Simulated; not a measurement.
This script for a relaxed scan of one distance of FGaH2O, SMILES [OH][GaH][F] with the Python package of the program (0.2.0) holds a mistake.

`fgah2o.py`:
```python
"""One bond of FGaH2O held at set lengths while the rest relaxes."""

from dataclasses import dataclass

import dft as az
import numpy as np


@dataclass(frozen=True)
class Options:
    basis: str = "def2-SVP"
    functional: str = "HF"


opts = Options()

geometry_ang = [
    ("O", (-0.778, -0.9891, -0.4955)),
    ("Ga", (0.6292, 0.3169, -0.048)),
    ("F", (0.0186, 1.7605, -0.7455)),
    ("H", (-1.2646, -0.8085, 0.3273)),
    ("H", (1.4448, -0.3535, 0.9204)),
]
system = az.Crystal.molecule()
for symbol, xyz in geometry_ang:
    system = system.atom(symbol, xyz)

base = (
    system.calculation()
    .basis(gaussian=opts.basis)
    .functional(opts.functional)
    .spin("collinear", total=2)
)
symbols = [site.symbol for site in system.cartesian_sites]
pairs = [(0, 1), (0, 3), (1, 2), (1, 4)]
print("held (A)   E (eV)        ", "  ".join(f"{symbols[i]}{i}-{symbols[j]}{j}" for i, j in pairs))
for length in [0.9, 0.97, 1.05, 1.17, 1.31]:
    report = base.relax(constraints=[az.DistanceConstraint((0, 3), at=length)], force_tolerance=0.02, max_steps=60).run().report
    xyz = np.array(report["positions_ang"])
    print(f"{length:6.2f} {report['free_energy_ev']:14.5f}  ", "  ".join(f"{np.linalg.norm(xyz[i] - xyz[j]):.3f}" for i, j in pairs))
```

`python fgah2o.py` gives:
```text
held (A)   E (eV)         O0-Ga1  O0-H3  Ga1-F2  Ga1-H4
DeckWarning: relax.constraints: the input's atoms, or those drawn, lie off the distances that are held; a relaxation that starts there is brought onto them ahead of its first SCF, by positions alone, an atom by 3.64e-2 Å at the most. With the symmetry detection on, the symmetry is detected on the input's atoms as so brought (as typed, where only the drawn atoms reach the distances), and notices that speak of the structure as typed mean those atoms
  0.90   -57097.17865   2.425  0.900  1.781  1.591
  0.97   -57097.30576   2.407  0.970  1.785  1.590
  1.05   -57097.14243   2.386  1.050  1.791  1.589
  1.17   -57096.62133   2.216  1.170  1.870  1.585
  1.31   -57095.74516   2.165  1.310  1.743  1.556
```
(Warnings from the package without file and line, repeats left out.)

No error stopped it. What is wrong with the input all the same?

The fault: the spin state is higher than the ground state's. The correction:

```diff
--- before
+++ after
@@ -31,3 +31,2 @@
     .functional(opts.functional)
-    .spin("collinear", total=2)
 )
```

The mended script runs so:

Running `python fgah2o.py` prints:
```text
held (A)   E (eV)         O0-Ga1  O0-H3  Ga1-F2  Ga1-H4
DeckWarning: relax.constraints: the input's atoms, or those drawn, lie off the distances that are held; a relaxation that starts there is brought onto them ahead of its first SCF, by positions alone, an atom by 3.64e-2 Å at the most. With the symmetry [...]
  0.90   -57100.03709   1.758  0.900  1.736  1.549
  0.97   -57100.07999   1.760  0.970  1.736  1.549
  1.05   -57099.82285   1.763  1.050  1.737  1.550
  1.17   -57099.11683   1.766  1.170  1.737  1.551
  1.31   -57098.10966   1.770  1.310  1.738  1.550
```
(Warnings from the package without file and line, shortened, repeats left out.)

Caveats:
- Total energies depend on the basis set; only differences at equal settings carry meaning.
- The energies are electronic: no zero-point or thermal terms, and the basis set is short of its limit.
- Hardware and time: 110 s on 1 thread of Arm Neoverse N1, with other jobs on the host, peak memory 0.2 GiB.
